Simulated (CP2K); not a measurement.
# C2H7BF− (SMILES CC[BH2-]F), step by step, part 2 of 3

CP2K 2026.2. The steps go on from the part before.

### 7 Energy and gradient at GFN2-xTB (run 6)

File mol.inp:

```
&GLOBAL
  PROJECT mol
  RUN_TYPE ENERGY_FORCE
  PRINT_LEVEL MEDIUM
&END

&FORCE_EVAL
  METHOD Quickstep
  &DFT
    CHARGE -1
    MULTIPLICITY 1
    &QS
      METHOD XTB
      EPS_DEFAULT 1.0E-10
      &XTB
        GFN_TYPE TBLITE
        &TBLITE
          METHOD GFN2
        &END
        CHECK_ATOMIC_CHARGES F
      &END
    &END
    &POISSON
      PERIODIC NONE
      POISSON_SOLVER ANALYTIC
    &END
    # self-consistent field
    &SCF
      SCF_GUESS ATOMIC
      EPS_SCF 1.0E-07
      MAX_SCF 150
      ADDED_MOS 2
      &DIAGONALIZATION
        ALGORITHM STANDARD
      &END
      &MIXING
        METHOD DIRECT_P_MIXING
        ALPHA 0.4
      &END
    &END
    &PRINT
      &MOMENTS
        PERIODIC F
        REFERENCE COM
        MAX_MOMENT 1
      &END
      &MO ON
        ENERGIES T
        OCCUPATION_NUMBERS T
        NDIGITS 6
        &EACH
          QS_SCF 0
        &END
        ADD_LAST NUMERIC
      &END
      &HIRSHFELD OFF
      &END
    &END
  &END
  # atoms, cell and kinds
  &SUBSYS
    # vacuum box
    &CELL
      ABC [angstrom] 13.2 12.2 11.2
      PERIODIC NONE
    &END
    &COORD
      UNIT bohr
      C      4.2482366     2.0060123    -1.1133681
      C      4.5937352    -0.8325075    -1.4699216
      B      3.6413700    -2.5286501     0.9753462
      F     -3.1366808    -1.8278943     1.7063849
      H      5.3359252     2.6542073     0.5122122
      H      4.8490183     3.1051904    -2.7708657
      H      2.2656871     2.4225646    -0.7510131
      H      3.5613401    -1.4020899    -3.1744923
      H      6.5990748    -1.2164432    -1.8456936
      H      4.6376525    -1.8099683     2.9365229
      H      4.0728511    -4.7749297     0.6086638
    &END
    &TOPOLOGY
      &CENTER_COORDINATES
      &END
    &END
  &END
  # extra output
  &PRINT
    &FORCES ON
    &END
  &END
&END
```

Run with:

```console
$ OMP_NUM_THREADS=1 cp2k.psmp -i mol.inp > mol.out 2>&1
```

Log:

```text
CP2K| version string:                                       CP2K version 2026.2
 CP2K| Input file name                                                   mol.inp

 GLOBAL| Basis set file name                                           BASIS_SET
 GLOBAL| Potential file name                                           POTENTIAL
 GLOBAL| Coordinate file name                                      __STD_INPUT__
 GLOBAL| Method name                                                        CP2K
 GLOBAL| Project name                                                        mol
 GLOBAL| Run type                                                   ENERGY_FORCE
 GLOBAL| FFT library                                                       FFTW3
 GLOBAL| Diagonalization library                                       ScaLAPACK
 GLOBAL| Global print level                                               MEDIUM
 GLOBAL| Total number of message passing processes                             1
 GLOBAL| Number of threads for this process                                    1
 GLOBAL| CPU model name                                 Intel(R) Xeon(R) 6975P-C

 CELL| Volume [angstrom^3]:                                          1803.648000
 CELL| Vector a [angstrom]:      13.200     0.000     0.000   |a| =    13.200000
 CELL| Vector b [angstrom]:       0.000    12.200     0.000   |b| =    12.200000
 CELL| Vector c [angstrom]:       0.000     0.000    11.200   |c| =    11.200000
 CELL| Angle (b,c), alpha [degree]:                                    90.000000
 CELL| Angle (a,c), beta  [degree]:                                    90.000000
 CELL| Angle (a,b), gamma [degree]:                                    90.000000
 CELL| Numerically orthorhombic:                                             YES
 CELL| Periodicity                                                          NONE

 GENERATE|  Preliminary Number of Bonds generated:                             0
 GENERATE|  Achieved consistency in connectivity generation.

                  #####   #####        #     #   #     #       #
                 #     # #     #      #    ##### #     #   # #####  ####
                 #     # #           #       #   ###   #       #   #    #
                 #     #  #####     #        #   #  #  #   #   #   ######
                 #   # #       #   #         #   #   # #   #   #   #
                 #    #  #     #  #          #   #  #  # # #   #    #   #
                  #### #  #####  #           #   ###   ##  #   #     ###

                                   GFN2-xTB
                                 Version 0.0

 xTB| Parameter file                                             xTB1_parameters
 xTB| Basis expansion STO-NG                                                   6
 xTB| Basis expansion STO-NG for Hydrogen                                      4
 xTB| Repulsive pair potential accuracy                               0.1000E-09
 xTB| Repulsive enhancement factor                                      0.000000
 xTB| Halogen interaction potential                                            T
 xTB| Halogen interaction potential cutoff radius                         20.000
 xTB| Nonbonded interactions                                                   F
 xTB| vdW potential type:                                              DFTD3(BJ)
 xTB| D3 Dispersion: Parameter                                         dftd3.dat
 xTB| Huckel constants ks kp kd                        1.850     2.250     2.000
 xTB| Huckel constants ksp k2sh                                  2.080     2.850
 xTB| Mataga-Nishimoto exponent                                            2.000
 xTB| Repulsion potential exponent                                         1.500
 xTB| Coordination number scaling kcn(s) kcn(p) kc     0.006    -0.003    -0.005
 xTB| Electronegativity scaling                                           -0.007
 xTB| Halogen potential scaling kxr kx2                          1.300     0.440
 xTB| SCC mixer:                                                       AUTO
 xTB| tblite accuracy:                                                 1.000E+00
 xTB| tblite SCC mixer damping:                                            0.400
 xTB| tblite SCC mixer iterations:                                           250
 xTB| tblite SCC mixer memory:                                               250
 xTB| tblite SCC mixer solver:                                         GVD
 xTB| tblite SCC mixer omega0:                                         1.000E-02
 xTB| tblite SCC mixer min weight:                                     1.000E+00
 xTB| tblite SCC mixer max weight:                                     1.000E+05
 xTB| tblite SCC mixer weight factor:                                  1.000E-02

 ATOMIC KIND INFORMATION

  1. Atomic kind: C                                     Number of atoms:       2

     Orbital Basis Set                                                 C _STO-4G

       Number of orbital shell sets:                                           2
       Number of orbital shells:                                               2
       Number of primitive Cartesian functions:                                8
       Number of Cartesian basis functions:                                    4
       Number of spherical basis functions:                                    4
       Norm type:                                                              3

     AE Potential information for                                         Carbon
       Gaussian exponent of the core charge distribution:               3.373250
       Electronic configuration (s p d ...):                       2   2   0   0

[... 116 lines left out ...]
  Step     Update method      Time    Convergence         Total energy    Change
[... 103 lines left out ...]
   103 TBLite/Diag 0.40E+00    0.0     0.04489478       -13.9443740282 -1.87E-02
   104 TBLite/Diag 0.40E+00    0.0     0.18235807       -13.9572595523 -1.29E-02
   105 TBLite/Diag 0.40E+00    0.0     1.57191676       -12.5940571759  1.36E+00
   106 TBLite/Diag 0.40E+00    0.0     1.62584042       -13.8502748537 -1.26E+00
   107 TBLite/Diag 0.40E+00    0.0     0.11376076       -13.9250980394 -7.48E-02
   108 TBLite/Diag 0.40E+00    0.0     0.04608326       -13.9443691620 -1.93E-02
   109 TBLite/Diag 0.40E+00    0.0     0.20310998       -13.9583937994 -1.40E-02
   110 TBLite/Diag 0.40E+00    0.0     1.56438171       -12.5974262304  1.36E+00
   111 TBLite/Diag 0.40E+00    0.0     1.62450125       -13.8472363524 -1.25E+00
   112 TBLite/Diag 0.40E+00    0.0     0.11619768       -13.9244659472 -7.72E-02
   113 TBLite/Diag 0.40E+00    0.0     0.04733403       -13.9443630383 -1.99E-02
   114 TBLite/Diag 0.40E+00    0.0     0.23012295       -13.9599697408 -1.56E-02
   115 TBLite/Diag 0.40E+00    0.0     1.55059945       -12.6071495876  1.35E+00
   116 TBLite/Diag 0.40E+00    0.0     1.62005727       -13.8435005237 -1.24E+00
   117 TBLite/Diag 0.40E+00    0.0     0.11921606       -13.9237172800 -8.02E-02
   118 TBLite/Diag 0.40E+00    0.0     0.04884566       -13.9443714232 -2.07E-02
   119 TBLite/Diag 0.40E+00    0.0     0.27467234       -13.9628159642 -1.84E-02
   120 TBLite/Diag 0.40E+00    0.0     1.50100676       -12.6670138916  1.30E+00
   121 TBLite/Diag 0.40E+00    0.0     1.58993736       -13.8377650545 -1.17E+00
   122 TBLite/Diag 0.40E+00    0.0     0.12334373       -13.9223474446 -8.46E-02
   123 TBLite/Diag 0.40E+00    0.0     0.05157775       -13.9443873261 -2.20E-02
   124 TBLite/Diag 0.40E+00    0.0     0.40639928       -13.9693976052 -2.50E-02
   125 TBLite/Diag 0.40E+00    0.0     0.29990924       -13.9534938147  1.59E-02
   126 TBLite/Diag 0.40E+00    0.0     1.60171967       -12.5639989773  1.39E+00
   127 TBLite/Diag 0.40E+00    0.0     1.63875490       -13.8571809948 -1.29E+00
   128 TBLite/Diag 0.40E+00    0.0     0.11192978       -13.9284336688 -7.13E-02
   129 TBLite/Diag 0.40E+00    0.0     0.04615481       -13.9467475508 -1.83E-02
   130 TBLite/Diag 0.40E+00    0.0     0.74353036       -13.7519351793  1.95E-01
   131 TBLite/Diag 0.40E+00    0.0     0.75707402       -13.9168270002 -1.65E-01
   132 TBLite/Diag 0.40E+00    0.0     0.06842373       -13.9464807408 -2.97E-02
   133 TBLite/Diag 0.40E+00    0.0     1.50968004       -12.7700253891  1.18E+00
   134 TBLite/Diag 0.40E+00    0.0     1.53497672       -13.8363908963 -1.07E+00
   135 TBLite/Diag 0.40E+00    0.0     0.12728426       -13.9235446092 -8.72E-02
   136 TBLite/Diag 0.40E+00    0.0     0.05597804       -13.9466976286 -2.32E-02
   137 TBLite/Diag 0.40E+00    0.0     1.59180856       -12.6140531041  1.33E+00
   138 TBLite/Diag 0.40E+00    0.0     1.61739213       -13.8353959085 -1.22E+00
   139 TBLite/Diag 0.40E+00    0.0     0.13242334       -13.9255205513 -9.01E-02
   140 TBLite/Diag 0.40E+00    0.0     0.05511167       -13.9477608659 -2.22E-02
   141 TBLite/Diag 0.40E+00    0.0     1.60400103       -12.5868752298  1.36E+00
   142 TBLite/Diag 0.40E+00    0.0     1.63030567       -13.8402068899 -1.25E+00
   143 TBLite/Diag 0.40E+00    0.0     0.13051764       -13.9273620754 -8.72E-02
   144 TBLite/Diag 0.40E+00    0.0     0.05259422       -13.9481987300 -2.08E-02
   145 TBLite/Diag 0.40E+00    0.0     1.60185574       -12.5902227587  1.36E+00
   146 TBLite/Diag 0.40E+00    0.0     1.62889177       -13.8380270069 -1.25E+00
   147 TBLite/Diag 0.40E+00    0.0     0.13212837       -13.9268932905 -8.89E-02
   148 TBLite/Diag 0.40E+00    0.0     0.05279346       -13.9479320376 -2.10E-02
   149 TBLite/Diag 0.40E+00    0.0     1.59747453       -12.5998904796  1.35E+00
   150 TBLite/Diag 0.40E+00    0.0     1.62448033       -13.8346201386 -1.23E+00

  Leaving inner SCF loop after reaching   150 steps.

  Core Hamiltonian energy:                                    -14.36798466674806
  Repulsive potential energy:                                   0.11714968757309
  Electrostatic energy:                                         0.42244513925352
  Self-consistent dispersion energy:                           -0.00623781413009
  Non-self consistent dispersion energy:                        0.00000751540538
  Correction for halogen bonding:                               0.00000000000000
  Electronic entropic energy:                                  -0.00000000000000
  Fermi energy:                                                 0.02367200601442

  Total energy:                                               -13.83462013864616
  Total energy (extrapolated to T->0):                        -13.83462013864616

 *******************************************************************************
 *   ___                                                                       *
 *  /   \                                                                      *
 * [ABORT]                                                                     *
 *  \___/     SCF run NOT converged. To continue the calculation regardless,   *
 *    |             please set the keyword IGNORE_CONVERGENCE_FAILURE.         *
 *  O/|                                                                        *
 * /| |                                                                        *
 * / \                                                            qs_scf.F:702 *
 *******************************************************************************

 ===== Routine Calling Stack =====

            4 scf_env_do_scf
            3 qs_energies
            2 qs_forces
            1 CP2K
```

Run time: 1.1 s. Hardware: 1 thread of Intel Xeon 6975P-C (Granite Rapids), shared host; peak memory 0.18 GiB.

The iterations ended before the threshold was met.

(Continued in part 3 of 3.)
